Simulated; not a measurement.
# A two-dimensional sheet of SnPb of the honeycomb type: a line through a two-coordinate scan

One line of a two-coordinate grid on a two-dimensional sheet of SnPb of the honeycomb type (2 atoms in the cell): buckling: height of Sn1 above Pb2 is varied, at lattice constant a of the sheet (both vectors scaled alike) = 4.781 Å.

Program: an electronic-structure code. Level of theory: DFT PBE+D3(BJ), scalar-relativistic, plane waves, PAW. These are calculated values, not measurements.

29 further runs of the same task are left out: 29 set aside as unsound or not needed.

## 1. Starting point

It takes space group P3m1 (No. 156, trigonal). Conventional cell: a = 4.781 Å, b = 4.781 Å, c = 28.000 Å, α = 90.00°, β = 90.00°, γ = 120.00°. Sn (site symmetry 3m) is surrounded by 3 Pb at 2.77 Å. Pb (site symmetry 3m) has 3 Sn at 2.77 Å as nearest neighbours.

Coordinates:

```cif
data_structure
_symmetry_space_group_name_H-M 'P3m1'
_symmetry_Int_Tables_number 156
_cell_length_a 4.7810
_cell_length_b 4.7810
_cell_length_c 28.0000
_cell_angle_alpha 90.000
_cell_angle_beta 90.000
_cell_angle_gamma 120.000
_cell_volume 554.28
loop_
_atom_site_label
_atom_site_type_symbol
_atom_site_symmetry_multiplicity
_atom_site_Wyckoff_symbol
_atom_site_fract_x
_atom_site_fract_y
_atom_site_fract_z
_atom_site_occupancy
Sn1 Sn 1 b 0.33333 0.66667 0.50346 1
Pb1 Pb 1 c 0.66667 0.33333 0.49654 1
```

This is the geometry of the first run shown, built on a cell relaxed beforehand with the same method.

## 2. What is varied

Atoms count from 1 in the order of the input.

The lattice constant and the buckling of a sheet are varied, nothing relaxed.

- lattice constant a of the sheet (both vectors scaled alike): 8 values from 4.536 to 4.965 Å
- buckling: height of Sn1 above Pb2: 8 values from 0.000 to 1.361 Å

Nothing else is relaxed. Points are written as (first, second).

## 3. The run at (4.781 Å, 0.194 Å)

Along c the cell is not periodic, so the sheet has no images above or below.

The input, input.yaml:

```yaml
crystal:
  lattice:
    - [4.781, 0.0, 0.0]
    - [-2.3905, 4.1404674555, 0.0]
    - [0.0, 0.0, 28.0]
  atoms:
    - { symbol: Sn, position: [0.3333333333, 0.6666666667, 0.5034642857] }
    - { symbol: Pb, position: [0.6666666667, 0.3333333333, 0.4965357143] }
  periodic: [true, true, false]
basis:
  ecutwfc: 420
kpoints:
  mp_grid: { grid: [12, 12, 1] }
hamiltonian:
  xc: pbe
  dispersion: d3bj
scf:
  occupations: { method: gaussian, width: 0.1 }
output:
  forces: true
  stress: true
  eigenvalues: true
  write_density: true
  write_potential: true
  elf: true
  volumetric_format: npy
```

Launch:

```bash
dft run input.yaml --threads 1 --pin off --max-ram 3072MiB --backend cpu --events-out ev --progress --plain --runs-dir out
```

The program printed, shortened:

```text
Warning: RAYON_NUM_THREADS=1 ignored (pool sized by the plan → 1); use --threads N
[...]
Pseudopotentials: kind: paw
Pseudopotential: Sn, paw, valence charge 14, recommended cutoff 420 eV (normal), Sn.paw
Pseudopotential: Pb, paw, valence charge 14, recommended cutoff 420 eV (normal), Pb.paw
Functional definition: PBE
[...]
Crystal: 2 atoms, lattice volume = 554.276 Å³
Basis set: ecut = 420 eV, 10719 PW (Γ), exchange–correlation on 64×64×384 points (8 copies of the dense FFT grid, shifted against one another)
Bands: 18, of which v1, the nominal top of the filled ones, is band 14 counted from 1 (13 counted from 0)
Symmetry: 6 space group operations
Space group: P3m1 (ITA 156), of the structure as read, at distance tolerance 8.2e-5 Å
k-points: 19 of 144 (time reversal used)
[...]
SCF iter   1: F=—  HF=-17929.475587 eV  |F-HF|=—  |Δ(HF+E_count)|=         —  Δρ=1.38e-3  dr2=2.98e-2  ethr=1.77e-3  ⟨swp⟩=13.3  Hψ=2927  notcnv=0
[...]
SCF iter   7: F=-17929.466521 eV  HF=-17929.466521 eV  |F-HF|=5.73e-8  |Δ(HF+E_count)|=   1.62e-7  Δρ=1.42e-6  dr2=1.70e-8  ethr=3.57e-10  ⟨swp⟩=24.2  Hψ=4092  notcnv=0
[...]
WARN: The input density's exchange-correlation potential varies sharply where the density is thin. Do not read a vacuum level from v_tot or v_xc, or from such a field of the output density. On a cell that repeats whose density bears no net charge and no dipole along the vacuum's axis use [...]
SCF converged after 7 iterations
Free energy (F): -17929.466521 eV
[...]
E sigma→0 (E₀):  -17929.464152 eV
Entropy (-TS):   -0.004739 eV (-2.369 meV/atom)
Fermi energy:    -4.413629 eV
[...]
--- Forces (eV/Å), atoms counted from 1 ---
  atom   1  Sn     0.00000000    -0.00000000     0.56874940
  atom   2  Pb     0.00000000     0.00000000    -0.56873295
[...]
--- 2D stress c σ (N/m, compression-positive) ---
        1.479269      -0.000000       0.000000
       -0.000000       1.479269       0.000000
        0.000000       0.000000       0.000000
  P = ½ c Tr σ = 1.4793 N/m
--- Band table (eV; the first three rows and the last of 19) ---
  k-point 0: bands = ["-26.0880", "-26.0880", "-26.0169", "-25.9912", "-25.9912", "-21.6107", "-21.6107", "-21.5108", "-21.4559", "-21.4559", "-14.8946", "-7.2502", "-6.1204", "-5.2604", "-5.2604", "-1.2729", "-1.2576", "-1.2576"]
[...]
  ° read free of the cell's end (the report's vacuum.weakly_bound_levels)
```

It took 61 s on 1 thread of Intel Xeon Platinum 8488C (Sapphire Rapids), shared host; peak memory 0.75 GiB.

Read from this run: work function 4.46 eV (top face), 4.37 eV (bottom face).

Density in a lattice plane of the grid's cell (edges 4.78 and 28.00 Å, at 0.333 of the third edge), which holds Pb.

Ten even steps from ' ' (0.00 e/Å³) to '@' (10.06 e/Å³):
```
            
            
            
            
            
            
            
            
            
      ..@@..
            
            
            
            
            
            
            
            
            
            
```
Columns run along the first of these edges and rows up along the second, over one cell in 6 and 20 even steps from the bottom left corner. Atoms in the plane (fractional): Pb at (0.67, 0.50).

ELF in the same plane.

Values, 12 rows by 6 columns:
```
0.00 0.00 0.00 0.00 0.00 0.00
0.00 0.00 0.00 0.00 0.00 0.00
0.00 0.00 0.00 0.00 0.00 0.00
0.00 0.00 0.00 0.00 0.00 0.00
0.12 0.13 0.12 0.17 0.22 0.17
0.41 0.35 0.41 0.36 0.00 0.36
0.11 0.08 0.11 0.25 0.34 0.25
0.00 0.00 0.00 0.00 0.00 0.00
0.00 0.00 0.00 0.00 0.00 0.00
0.00 0.00 0.00 0.00 0.00 0.00
0.00 0.00 0.00 0.00 0.00 0.00
0.00 0.00 0.00 0.00 0.00 0.00
```
Columns run along the first of these edges and rows up along the second, over one cell in 6 and 12 even steps from the bottom left corner. Atoms in the plane (fractional): Pb at (0.67, 0.50).

Both are smooth fields of the valence electrons: close to the nuclei they are not physical.

Outside the cores ELF peaks at 0.65 outside the outer layer, 1.7 Å from Sn; 0.54 beside Sn, off the lines to its neighbours, 1.7 Å from Sn; 0.46 beside Pb, off the lines to its neighbours, 1.5 Å from Pb.

## 4. Point (4.781 Å, 0.389 Å)

input.yaml: that of step 3 with these lines changed.

```diff
@@ -6,4 +6,4 @@
   atoms:
-    - { symbol: Sn, position: [0.3333333333, 0.6666666667, 0.5034642857] }
-    - { symbol: Pb, position: [0.6666666667, 0.3333333333, 0.4965357143] }
+    - { symbol: Sn, position: [0.3333333333, 0.6666666667, 0.5069464286] }
+    - { symbol: Pb, position: [0.6666666667, 0.3333333333, 0.4930535714] }
   periodic: [true, true, false]
```

Launch:

```bash
dft run input.yaml --threads 1 --pin off --max-ram 3072MiB --backend cpu --events-out ev --progress --plain --runs-dir out
```

The program printed:

```text
[... 32 lines left out ...]
SCF 1 converged in 7 iterations: F = -17929.603178 eV  dr2 = 7.74e-9
SCF converged after 7 iterations
Free energy (F): -17929.603178 eV
Harris-Foulkes:  -17929.603178 eV  (|F-HF|=2.72e-8)
Internal energy: -17929.597412 eV  (E = F + TS)
E sigma→0 (E₀):  -17929.600295 eV
Entropy (-TS):   -0.005765 eV (-2.883 meV/atom)
Fermi energy:    -4.406855 eV
--- Per-component energies (eV) ---
  E_band       = -543.229627
  E_kinetic    = 477.199391
  E_local      = -24936.714744  (includes V_loc(G=0)·N_el)
  E_nonlocal   = 317.487330
  E_hartree    = 12259.919643
  E_xc         = -601.399514
  E_vxc        = -226.072926  (∫ρ·V_xc dr)
  E_paw        = -14544.777479  (= ΣΔE_a)
  E_vpaw       = -694.975186  (= ΣTr[D̂ρ^β])
  E_aug_tail   = 0.000049  (compensation charges beyond the density's cutoff)
  E_ewald      = 9098.998989
  E_disp       = -0.311078  (pairwise vdW)
  E_smearing   = -0.005765  (= −TS)
  E_closure    = 0.000000  (closes the sum)
  Σ components = -17929.603178   (vs F -17929.603178, Δ=0.00e0)
--- Forces (eV/Å), atoms counted from 1 ---
  atom   1  Sn     0.00000000    -0.00000000     0.78119129
  atom   2  Pb    -0.00000000     0.00000000    -0.78120108
  max |Σ_I F_I| component: 9.79e-6 eV/Å
--- 2D stress c σ (N/m, compression-positive) ---
        1.323905       0.000000       0.000000
        0.000000       1.323905       0.000000
        0.000000       0.000000       0.000000
  P = ½ c Tr σ = 1.3239 N/m
--- Band table (eV; the first three rows and the last of 19) ---
  k-point 0: bands = ["-25.8858", "-25.8858", "-25.8548", "-25.8279", "-25.8279", "-21.3950", "-21.3950", "-21.3427", "-21.2842", "-21.2842", "-14.6901", "-7.4488", "-5.6616", "-5.0321", "-5.0321", "-1.4408", "-1.1260", "-1.1260"]
  k-point 1: bands = ["-25.8871", "-25.8864", "-25.8544", "-25.8278", "-25.8278", "-21.3952", "-21.3918", "-21.3402", "-21.2849", "-21.2843", "-14.6353", "-7.7667", "-5.9163", "-5.1602", "-4.4774", "-1.4264 (-1.4264°)", "-1.2007", "-0.8920"]
  k-point 2: bands = ["-25.8905", "-25.8881", "-25.8535", "-25.8277", "-25.8276", "-21.3958", "-21.3830", "-21.3333", "-21.2868", "-21.2846", "-14.4729", "-8.5428", "-5.9441", "-5.4611", "-3.8465", "-1.4160 (-1.4160°)", "-1.1814", "-0.2789"]
  k-point 18: bands = ["-25.9069", "-25.8945", "-25.8498", "-25.8281", "-25.8261", "-21.4030", "-21.3260", "-21.3085", "-21.2953", "-21.2888", "-13.0052", "-11.5772", "-7.4972", "-4.0457", "-3.9710", "-0.5975", "0.0142", "0.0931"]
  ° read free of the cell's end (the report's vacuum.weakly_bound_levels)
```

It took 76 s on 1 thread of Intel Xeon Platinum 8488C (Sapphire Rapids), shared host; peak memory 0.75 GiB.

Read from this run: work function 4.48 eV (top face), 4.33 eV (bottom face).

Density in a lattice plane of the grid's cell (edges 4.78 and 28.00 Å, at 0.333 of the third edge), which holds Pb.

Ten even steps from ' ' (0.00 e/Å³) to '@' (9.05 e/Å³):
```
            
            
            
            
            
            
            
            
            
      ..@@..
            
            
            
            
            
            
            
            
            
            
```
Columns run along the first of these edges and rows up along the second, over one cell in 6 and 20 even steps from the bottom left corner. Atoms in the plane (fractional): Pb at (0.67, 0.49).

ELF in the same plane.

Ten even steps from '0' (0.00) to '9' (0.45):
```
000000
000000
000000
000000
000000
000000
000000
111111
797777
989808
646999
000242
000000
000000
000000
000000
000000
000000
000000
000000
```
Columns run along the first of these edges and rows up along the second, over one cell in 6 and 20 even steps from the bottom left corner. Atoms in the plane (fractional): Pb at (0.67, 0.49).

Both are smooth fields of the valence electrons: close to the nuclei they are not physical.

Outside the cores ELF peaks at 0.64 beside Sn, off the lines to its neighbours, 1.6 Å from Sn; 0.51 outside the outer layer, 1.6 Å from Sn; 0.47 beside Pb, off the lines to its neighbours, 1.6 Å from Pb.

## 5. Point (4.781 Å, 0.583 Å)

The input, input.yaml:

```yaml
crystal:
  lattice:
    - [4.781, 0.0, 0.0]
    - [-2.3905, 4.1404674555, 0.0]
    - [0.0, 0.0, 28.0]
  atoms:
    - { symbol: Sn, position: [0.3333333333, 0.6666666667, 0.5104107143] }
    - { symbol: Pb, position: [0.6666666667, 0.3333333333, 0.4895892857] }
  periodic: [true, true, false]
basis:
  ecutwfc: 420
kpoints:
  mp_grid: { grid: [12, 12, 1] }
hamiltonian:
  xc: pbe
  dispersion: d3bj
scf:
  occupations: { method: gaussian, width: 0.1 }
output:
  forces: true
  stress: true
  eigenvalues: true
```

Launch:

```bash
dft run input.yaml --threads 1 --pin off --max-ram 3072MiB --backend cpu --events-out ev --progress --plain --runs-dir out
```

The program printed, shortened:

```text
Warning: RAYON_NUM_THREADS=1 ignored (pool sized by the plan → 1); use --threads N
[...]
Pseudopotentials: kind: paw
Pseudopotential: Sn, paw, valence charge 14, recommended cutoff 420 eV (normal), Sn.paw
Pseudopotential: Pb, paw, valence charge 14, recommended cutoff 420 eV (normal), Pb.paw
Functional definition: PBE
[...]
Crystal: 2 atoms, lattice volume = 554.276 Å³
Basis set: ecut = 420 eV, 10719 PW (Γ), exchange–correlation on 64×64×384 points (8 copies of the dense FFT grid, shifted against one another)
Bands: 18, of which v1, the nominal top of the filled ones, is band 14 counted from 1 (13 counted from 0)
Symmetry: 6 space group operations
Space group: P3m1 (ITA 156), of the structure as read, at distance tolerance 8.2e-5 Å
k-points: 19 of 144 (time reversal used)
[...]
SCF iter   1: F=—  HF=-17929.758967 eV  |F-HF|=—  |Δ(HF+E_count)|=         —  Δρ=7.97e-4  dr2=1.36e-2  ethr=1.77e-3  ⟨swp⟩=11.7  Hψ=2810  notcnv=0
[...]
SCF iter   7: F=-17929.758864 eV  HF=-17929.758864 eV  |F-HF|=2.52e-8  |Δ(HF+E_count)|=   1.15e-7  Δρ=1.23e-6  dr2=9.12e-9  ethr=2.60e-10  ⟨swp⟩=5.1  Hψ=1544  notcnv=0
[...]
SCF converged after 7 iterations
Free energy (F): -17929.758864 eV
[...]
E sigma→0 (E₀):  -17929.758051 eV
Entropy (-TS):   -0.001626 eV (-0.813 meV/atom)
Fermi energy:    -4.209471 eV
[...]
--- Forces (eV/Å), atoms counted from 1 ---
  atom   1  Sn     0.00000000     0.00000000     0.73766685
  atom   2  Pb    -0.00000000     0.00000000    -0.73768462
[...]
--- 2D stress c σ (N/m, compression-positive) ---
        0.797421      -0.000000       0.000000
       -0.000000       0.797421       0.000000
        0.000000       0.000000       0.000000
  P = ½ c Tr σ = 0.7974 N/m
--- Band table (eV; the first three rows and the last of 19) ---
  k-point 0: bands = ["-25.7101", "-25.7096", "-25.7096", "-25.6805", "-25.6805", "-21.1962", "-21.1962", "-21.1850", "-21.1256", "-21.1256", "-14.4604", "-7.7063", "-5.1559", "-4.7799", "-4.7799", "-1.6892", "-1.0230", "-1.0230"]
[...]
  ° read free of the cell's end (the report's vacuum.weakly_bound_levels)
```

Wall time 39 s (1 thread of Intel Xeon Platinum 8488C (Sapphire Rapids), shared host); peak memory 0.74 GiB.

From the log: work function 4.30 eV (top face), 4.12 eV (bottom face).

(Part 1 of 2 ends here.)
